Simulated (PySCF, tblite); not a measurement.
# C7H12BPS: geometry, infrared bands and NMR shifts

Aim: predict the infrared bands and NMR shifts of C7H12BPS (`C=C[B@-](C)([PH3+])c1cccs1`).

The runs use tblite 0.8.0 and PySCF 2.14.0, with density-fitted response routines of our own; the level of theory stands in each step. All values are computed, except where a source is named. Atoms count from 0, in the outputs and in this text.

**1. The starting structure**

22 atoms, charge 0, multiplicity 1; geometry from: force field or distance geometry start.

Bonds of the start (Å): C0–C1 1.31, C1–B2 1.57, B2–C3 1.60, B2–P4 1.89, B2–C5 1.54, C5–C6 1.37, C6–C7 1.35, C7–C8 1.37, C8–S9 1.73, S9–C5 1.83, C0–H10 1.08, C0–H11 1.09, C1–H12 1.11, C3–H13 1.10, C3–H14 1.10, C3–H15 1.09, P4–H16 1.40, P4–H17 1.40, P4–H18 1.39, C6–H19 1.11, C7–H20 1.11, C8–H21 1.05.

**2. Geometry optimisation with GFN2-xTB**

The job: settings as JSON, then the geometry in Å.

```
{"job": {"kind": "relax", "xc": "GFN2-xTB", "basis": "xTB"}, "charge": 0, "multiplicity": 1}
C     -2.379900     1.003800     1.412500
C     -1.223200     0.408400     1.280700
B     -0.649100    -0.148600    -0.067100
C     -1.089400     0.819900    -1.268100
P     -1.323600    -1.886200    -0.407700
C      0.892200    -0.197900    -0.051700
C      1.780300     0.842200    -0.010200
C      3.099300     0.564200     0.009100
C      3.480400    -0.752200    -0.025800
S      2.003600    -1.657400    -0.070000
H     -3.076900     1.181500     0.602300
H     -2.673500     1.340500     2.405400
H     -0.576800     0.261000     2.175900
H     -0.802300     1.846500    -0.988600
H     -2.173400     0.730800    -1.428100
H     -0.585400     0.556900    -2.199600
H     -2.517800    -2.115000     0.292100
H     -0.394700    -2.822400     0.061400
H     -1.534300    -2.083300    -1.768800
H      1.405400     1.891400     0.024200
H      3.864200     1.367600     0.043400
H      4.464400    -1.132300    -0.022100
```

On the command line:

```sh
$ OMP_NUM_THREADS=1 python probes_run.py task.json out
```

This one command runs all jobs of the session in turn.

The log of the run:

```text
step      E/eV     max force
  0    -761.53047    3.950
  1    -761.84594    1.906
  2    -761.96526    1.035
  3    -762.08954    1.394
  4    -762.15920    0.924
  5    -762.23398    0.524
  6    -762.25970    0.484
  7    -762.29454    0.481
  8    -762.32026    0.442
  9    -762.33525    0.282
 10    -762.34299    0.264
 11    -762.34992    0.226
 12    -762.35737    0.257
 13    -762.36345    0.197
 14    -762.36825    0.189
 15    -762.37250    0.169
 16    -762.37653    0.203
 17    -762.38009    0.146
 18    -762.38280    0.139
 19    -762.38491    0.099
 20    -762.38718    0.122
 21    -762.39010    0.133
 22    -762.39358    0.172
 23    -762.39696    0.136
 24    -762.39975    0.136
 25    -762.40211    0.134
 26    -762.40450    0.129
 27    -762.40712    0.124
 28    -762.40981    0.116
 29    -762.41261    0.134
 30    -762.41557    0.124
 31    -762.41852    0.149
 32    -762.42122    0.129
 33    -762.42353    0.100
 34    -762.42539    0.084
 35    -762.42687    0.081
 36    -762.42810    0.087
 37    -762.42938    0.089
 38    -762.43110    0.121
 39    -762.43328    0.144
 40    -762.43542    0.114
 41    -762.43705    0.077
 42    -762.43826    0.070
 43    -762.43944    0.093
 44    -762.44071    0.104
 45    -762.44184    0.070
 46    -762.44280    0.074
 47    -762.44379    0.077
 48    -762.44510    0.119
 49    -762.44670    0.138
 50    -762.44860    0.113
 51    -762.45068    0.094
 52    -762.45347    0.113
 53    -762.45555    0.138
 54    -762.45921    0.154
 55    -762.46179    0.138
 56    -762.46333    0.113
 57    -762.46402    0.111
 58    -762.46532    0.074
 59    -762.46625    0.053
 60    -762.46707    0.051
 61    -762.46766    0.060
 62    -762.46812    0.051
 63    -762.46851    0.044
 64    -762.46892    0.044
 65    -762.46935    0.047
 66    -762.46976    0.042
 67    -762.47012    0.037
 68    -762.47046    0.036
 69    -762.47078    0.037
 70    -762.47108    0.047
 71    -762.47140    0.050
 72    -762.47176    0.049
 73    -762.47222    0.046
 74    -762.47275    0.049
 75    -762.47336    0.077
 76    -762.47399    0.073
 77    -762.47469    0.068
 78    -762.47523    0.039
 79    -762.47548    0.033
 80    -762.47569    0.028
 81    -762.47588    0.030
 82    -762.47609    0.032
 83    -762.47631    0.030
 84    -762.47654    0.028
 85    -762.47674    0.028
 86    -762.47693    0.029
 87    -762.47713    0.033
 88    -762.47739    0.042
 89    -762.47772    0.057
 90    -762.47808    0.051
 91    -762.47837    0.041
 92    -762.47859    0.038
 93    -762.47881    0.036
 94    -762.47906    0.044
 95    -762.47931    0.036
 96    -762.47954    0.033
 97    -762.47976    0.036
 98    -762.48006    0.050
 99    -762.48043    0.061
100    -762.48077    0.057
101    -762.48102    0.042
102    -762.48122    0.036
103    -762.48147    0.040
104    -762.48174    0.033
105    -762.48192    0.022
106    -762.48204    0.023
107    -762.48211    0.022
108    -762.48217    0.018
109    -762.48222    0.012
110    -762.48225    0.010
111    -762.48227    0.012
112    -762.48230    0.013
113    -762.48235    0.015
114    -762.48240    0.016
115    -762.48246    0.021
116    -762.48252    0.018
117    -762.48258    0.020
118    -762.48267    0.023
119    -762.48278    0.023
120    -762.48290    0.034
121    -762.48301    0.034
122    -762.48313    0.027
123    -762.48323    0.020
124    -762.48333    0.023
125    -762.48343    0.031
126    -762.48356    0.035
127    -762.48380    0.041
128    -762.48413    0.044
129    -762.48437    0.025
130    -762.48449    0.019
131    -762.48455    0.015
132    -762.48460    0.019
133    -762.48465    0.013
134    -762.48471    0.013
135    -762.48473    0.014
136    -762.48477    0.015
137    -762.48480    0.012
138    -762.48484    0.012
139    -762.48488    0.012
140    -762.48491    0.015
141    -762.48495    0.017
142    -762.48503    0.020
143    -762.48514    0.024
144    -762.48525    0.028
145    -762.48536    0.026
146    -762.48544    0.019
147    -762.48552    0.023
148    -762.48562    0.024
149    -762.48574    0.036
150    -762.48588    0.044
151    -762.48607    0.049
152    -762.48633    0.040
153    -762.48669    0.042
154    -762.48690    0.032
155    -762.48707    0.029
156    -762.48722    0.032
157    -762.48739    0.027
158    -762.48755    0.026
159    -762.48765    0.023
160    -762.48773    0.017
161    -762.48779    0.016
162    -762.48783    0.018
163    -762.48786    0.012
164    -762.48788    0.013
165    -762.48791    0.013
166    -762.48793    0.010
167    -762.48795    0.010
168    -762.48796    0.006
```

Along the way: (not every step is listed)

| step | energy from step 0 (eV) | largest force (eV/Å) |
| --- | --- | --- |
| 0 | 0.0000 | 3.9497 |
| 1 | -0.3155 | 1.9061 |
| 2 | -0.4348 | 1.0353 |
| 3 | -0.5591 | 1.3938 |
| 4 | -0.6287 | 0.9241 |
| 5 | -0.7035 | 0.5238 |
| 6 | -0.7292 | 0.4837 |
| 7 | -0.7641 | 0.4808 |
| 8 | -0.7898 | 0.4417 |
| 23 | -0.8665 | 0.1363 |
| 38 | -0.9006 | 0.1209 |
| 53 | -0.9251 | 0.1381 |
| 68 | -0.9400 | 0.0357 |
| 83 | -0.9458 | 0.0305 |
| 98 | -0.9496 | 0.0502 |
| 113 | -0.9519 | 0.0154 |
| 128 | -0.9537 | 0.0441 |
| 143 | -0.9547 | 0.0236 |
| 158 | -0.9571 | 0.0262 |
| 163 | -0.9574 | 0.0124 |
| 164 | -0.9574 | 0.0129 |
| 165 | -0.9574 | 0.0127 |
| 166 | -0.9575 | 0.0097 |
| 167 | -0.9575 | 0.0104 |
| 168 | -0.9575 | 0.0059 |

Distances of close pairs at the start and the end, largest changes first:

```csv
bond,before (Å),after (Å),change (Å)
B2–P4,1.895,1.985,+0.090
C5–S9,1.835,1.745,-0.089
C6–C7,1.348,1.416,+0.067
B2–C5,1.542,1.598,+0.056
C1–B2,1.567,1.610,+0.043
C6–H19,1.115,1.076,-0.039
C7–H20,1.110,1.076,-0.033
C1–H12,1.114,1.090,-0.024
```

The end geometry stands in the next job.

**3. Vibrational analysis with GFN2-xTB**

The job: settings as JSON, then the geometry in Å.

```
{"job": {"kind": "ir", "xc": "GFN2-xTB", "basis": "xTB"}, "charge": 0, "multiplicity": 1}
C     -2.225858     1.101723     1.601937
C     -1.268362     0.237269     1.299397
B     -0.624073    -0.010378    -0.155298
C     -1.254399     0.842142    -1.385085
P     -1.172777    -1.899486    -0.422457
C      0.973361    -0.017579    -0.103748
C      1.845491     1.020356     0.014099
C      3.208901     0.640911     0.045222
C      3.381384    -0.699112    -0.049084
S      1.867536    -1.514640    -0.175063
H     -2.680489     1.725722     0.849752
H     -2.591365     1.244206     2.608707
H     -0.845897    -0.338952     2.122298
H     -1.088748     1.907521    -1.246702
H     -2.330636     0.693862    -1.477463
H     -0.805050     0.575187    -2.341009
H     -2.536817    -2.110668    -0.484578
H     -0.892062    -2.770332     0.609523
H     -0.800120    -2.724042    -1.472210
H      1.518248     2.043132     0.079480
H      4.021853     1.340825     0.133939
H      4.289470    -1.268282    -0.052507
```

The log of the run:

```text
mode    cm-1     km/mol
  1     -12.3      1.28
  2      42.3      1.58
  3      86.7      4.57
  4     100.4      8.51
  5     130.2      9.99
  6     171.7      1.61
  7     181.6      0.62
  8     191.6      0.34
  9     196.8      0.48
 10     240.3      2.50
 11     266.2      1.38
 12     303.5      1.02
 13     396.0     12.87
 14     407.3      0.64
 15     449.2      4.14
 16     466.2      1.33
 17     520.4      7.37
 18     551.7      1.33
 19     600.2     12.49
 20     668.0     25.18
 21     726.0      4.71
 22     728.8     11.33
 23     761.1      5.81
 24     814.6      5.71
 25     836.9     14.63
 26     850.9      0.02
 27     899.8     82.26
 28     909.5      8.73
 29     916.7     56.62
 30     983.1     25.00
 31    1031.3     68.59
 32    1035.0     42.21
 33    1042.8      2.39
 34    1066.5      5.79
 35    1071.2      2.33
 36    1091.2     18.51
 37    1100.1     31.87
 38    1111.5     32.47
 39    1185.2      7.67
 40    1295.9      0.33
 41    1321.5      4.07
 42    1392.7      6.61
 43    1419.8      0.49
 44    1460.5     13.10
 45    1512.0      0.23
 46    1519.8      1.30
 47    1555.6      4.31
 48    1670.2      5.25
 49    2336.6    144.86
 50    2384.6    160.68
 51    2405.7    148.90
 52    2961.9     63.96
 53    2993.1     58.86
 54    3008.7     37.67
 55    3042.7     22.80
 56    3062.2     72.41
 57    3104.1     40.34
 58    3111.3     28.06
 59    3125.4     39.60
 60    3159.7     18.61
```

Which atoms move in the most intense modes:

```
cm⁻¹  km/mol                                 atoms
 900    82.3  H13 34 %, C3 16 %, B2 15 %, H15 11 %
1031    68.6          H16 31 %, H17 26 %, H18 24 %
2337   144.9                              H18 92 %
2385   160.7                              H16 85 %
2406   148.9                              H17 87 %
2962    64.0                              H12 92 %
2993    58.9                              H14 84 %
3062    72.4                              H11 90 %
```

**4. Nuclear shieldings: PBE0/pcSseg-1**

Settings changed since step 3:

```diff
@@ -1,2 +1,2 @@
-{"job": {"kind": "ir", "xc": "GFN2-xTB", "basis": "xTB"}, "charge": 0, "multiplicity": 1}
+{"job": {"kind": "nmr", "xc": "PBE0", "basis": "pcSseg-1"}, "charge": 0, "multiplicity": 1}
 C     -2.225858     1.101723     1.601937
```

Level: GIAO PBE0/pcSseg-1 NMR shielding, non-relativistic, gas phase.

The log of the run:

```text
coarse grid: 19376 points
cycle   1  E = -1037.4430464691  dE =  1.508e+00  |g| = 6.099e-01  |ddm| = 4.495e+00
cycle   2  E = -1037.3287751231  dE =  1.143e-01  |g| = 8.756e-01  |ddm| = 2.126e+00
cycle   3  E = -1037.5473924182  dE = -2.186e-01  |g| = 1.511e-01  |ddm| = 1.435e+00
cycle   4  E = -1037.5528688848  dE = -5.476e-03  |g| = 6.035e-02  |ddm| = 2.189e-01
cycle   5  E = -1037.5536974517  dE = -8.286e-04  |g| = 2.251e-02  |ddm| = 8.573e-02
cycle   6  E = -1037.5538369248  dE = -1.395e-04  |g| = 6.373e-03  |ddm| = 3.927e-02
cycle   7  E = -1037.5538468628  dE = -9.938e-06  |g| = 1.906e-03  |ddm| = 8.066e-03
final grid: 177800 points
cycle   8  E = -1037.6149325521  dE = -4.812e-05  |g| = 1.128e-02  |ddm| = 5.268e-02
cycle   9  E = -1037.6148976387  dE =  3.491e-05  |g| = 1.592e-02  |ddm| = 3.041e-02
cycle  10  E = -1037.6149646292  dE = -6.699e-05  |g| = 2.274e-03  |ddm| = 2.083e-02
cycle  11  E = -1037.6149659787  dE = -1.350e-06  |g| = 5.666e-04  |ddm| = 2.920e-03
cycle  12  E = -1037.6149660617  dE = -8.294e-08  |g| = 1.485e-04  |ddm| = 8.902e-04
cycle  13  E = -1037.6149660668  dE = -5.159e-09  |g| = 6.508e-05  |ddm| = 2.551e-04
cycle  14  E = -1037.6149660679  dE = -1.040e-09  |g| = 1.987e-05  |ddm| = 8.391e-05
cycle  15  E = -1037.6149660680  dE = -1.032e-10  |g| = 4.182e-06  |ddm| = 2.613e-05
converged SCF energy = -1037.6149660680

GIAO shielding tensors (ppm)
atom      isotropic    diamagn.    paramagn.     s11        s22        s33       span
  0 C       56.672     253.282    -196.611    -60.398     64.555    165.858    226.255
  1 C       30.879     259.041    -228.162    -96.771     27.783    161.626    258.397
  2 B      119.494     175.709     -56.215    111.118    122.343    125.022     13.905
  3 C      183.099     248.603     -65.504    174.580    185.390    189.327     14.747
  4 P      492.535     967.723    -475.188    455.697    475.801    546.107     90.409
  5 C       24.402     261.410    -237.008    -62.410     -6.705    142.321    204.731
  6 C       54.752     248.808    -194.056    -32.960     47.512    149.706    182.666
  7 C       53.698     255.061    -201.362    -30.622     45.048    146.670    177.292
  8 C       57.388     263.991    -206.603    -23.781     55.070    140.875    164.656
  9 S      274.115    1059.667    -785.552    122.181    344.139    356.025    233.844
 10 H       25.889      32.374      -6.484     21.919     24.612     31.138      9.218
 11 H       25.810      29.130      -3.320     22.562     24.763     30.104      7.542
 12 H       25.349      32.785      -7.436     20.552     25.195     30.299      9.747
 13 H       30.917      31.854      -0.936     26.642     28.253     37.856     11.214
 14 H       31.549      31.536       0.012     27.458     28.822     38.366     10.908
 15 H       31.347      30.781       0.567     27.490     30.011     36.541      9.050
 16 H       28.510      29.508      -0.999     24.044     25.421     36.064     12.020
 17 H       27.856      30.422      -2.566     23.312     25.997     34.260     10.948
 18 H       27.686      29.759      -2.073     22.480     25.285     35.294     12.814
 19 H       24.650      33.067      -8.417     20.623     24.018     29.309      8.687
 20 H       24.479      30.089      -5.611     21.252     24.713     27.471      6.219
 21 H       24.920      31.165      -6.246     21.831     24.233     28.696      6.865
```

It took 61 s on 1 thread of Arm Neoverse V2, shared host; peak memory 1.1 GiB.

The references, computed at this level on geometries of the same kind, shield at (ppm): ¹H TMS 31.72, ¹³C TMS 186.9, ³¹P H3PO4 318.4, ¹¹B BF3·OEt2 100.1, ³³S CS2 504. Their shielding less the atom's gives the shift. The references are single molecules in the gas phase, so shifts against H2O, NH3, PH3, H3PO4 or CFCl3 are not on the usual liquid scales and can be off by tens of ppm. Atoms listed in one row are averaged.

| atoms | environment | σ (ppm) | δ (ppm) | δ scaled to CDCl3 |
| --- | --- | --- | --- | --- |
| C5 | substituted aromatic carbon next to the ring sulfur | 24.4 | 162.5 | 152.3 |
| C1 | alkene CH | 30.9 | 156.0 | 150.4 |
| C7 | aromatic CH | 53.7 | 133.2 | 128.1 |
| C6 | aromatic CH | 54.8 | 132.2 | 127.1 |
| C0 | terminal =CH2 carbon | 56.7 | 130.3 | 125.2 |
| C8 | aromatic CH next to the ring sulfur | 57.4 | 129.5 | 120.1 |
| C3 | methyl carbon bonded to B | 183.1 | 3.8 | 1.8 |
| H20 | hydrogen on an aromatic CH | 24.48 | 7.24 | 6.93 |
| H19 | hydrogen on an aromatic CH | 24.65 | 7.07 | 6.77 |
| H21 | hydrogen on an aromatic CH next to the ring sulfur | 24.92 | 6.80 | 6.51 |
| H12 | hydrogen on an alkene CH | 25.35 | 6.37 | 6.11 |
| H11 | hydrogen on a terminal =CH2 carbon | 25.81 | 5.91 | 5.67 |
| H10 | hydrogen on a terminal =CH2 carbon | 25.89 | 5.83 | 5.60 |
| H16, H17, H18 | hydrogen on a phosphorus bonded to B | 28.02 | 3.70 | – |
| H13, H14, H15 | hydrogen on a methyl carbon bonded to B | 31.27 | 0.45 | 0.53 |
| B2 | boron bonded to 3 C, P | 119.5 | -19.4 | – |
| P4 | phosphorus bonded to B, 3 H | 492.5 | -174.2 | – |
| S9 | aromatic ring sulfur | 274 | 230 | – |

The scaled column applies a straight-line fit of computed shieldings to shifts measured in CDCl3, with any fitted terms for Cl, Br or S neighbours (root-mean-square error 0.16 ppm for H, 1.9 ppm for C).

The run also stored atomic charges by several schemes (e):

```
atoms  Mulliken    IAO  Hirshfeld  ESP fit
   C0     -0.14  -0.31      -0.11    -0.40
   C1     -0.39  -0.25      -0.12    -0.41
   B2      0.38  -0.10       0.01     0.83
   C3     -0.43  -0.54      -0.20    -0.68
   P4      0.05   0.53       0.30     0.02
   C5     -0.48  -0.22      -0.09    -0.49
   C6     -0.09  -0.19      -0.08     0.09
   C7     -0.04  -0.18      -0.08    -0.33
   C8     -0.27  -0.33      -0.10    -0.13
   S9      0.16   0.25       0.06    -0.03
```

Mayer bond orders: C0–C1 2.01, C1–B2 0.90, B2–C3 1.07, B2–P4 0.67, B2–C5 0.73, C5–C6 1.71, C6–C7 1.27, C7–C8 1.60, C8–S9 1.16, S9–C5 1.15.

Ring of atoms C5, C6, C7, C8, S9: NICS(0) -12.4, NICS(1) -11.3, NICS(1)zz -26.6 ppm (means of both faces).

**5. What came out**

| quantity | value |
| --- | --- |
| strongest single infrared mode (GFN2-xTB) | 2385 cm⁻¹, 161 km/mol |
| zero-point energy (GFN2-xTB) | 102.9 kcal/mol |
| ¹³C shifts against TMS (PBE0/pcSseg-1) | 162.5, 156.0, 133.2, 132.2, 130.3, 129.5, 3.8 ppm |
| ¹H shifts against TMS (PBE0/pcSseg-1, means over atoms taken as alike) | 7.24, 7.07, 6.80, 6.37, 5.91, 5.83, 3.70, 0.45 ppm |
| ¹¹B shifts against BF3·OEt2 (PBE0/pcSseg-1) | -19.4 ppm |
| ³¹P shifts against H3PO4 (PBE0/pcSseg-1) | -174.2 ppm |
| ³³S shifts against CS2 (PBE0/pcSseg-1) | 230 ppm |

What this shows: Over 168 steps the energy fell by 0.957 eV; of the close pairs, B2–P4 changed most, 1.895 to 1.985 Å. The lowest mode is slightly imaginary (12i cm⁻¹), a soft motion within the noise of the Hessian, so the minimum is not strictly shown. The strongest single mode, at 2385 cm⁻¹, moves mainly H16. GFN2-xTB is a fitted tight-binding method: band positions and strengths are rough. Its intensities can rank the bands wrongly. At PBE0/pcSseg-1: The widest tensor belongs to C1: span 258 ppm, with a paramagnetic part of -228 ppm. NICS(1)zz of -27 ppm above the planar ring from C5 marks a diatropic (aromatic) ring current.
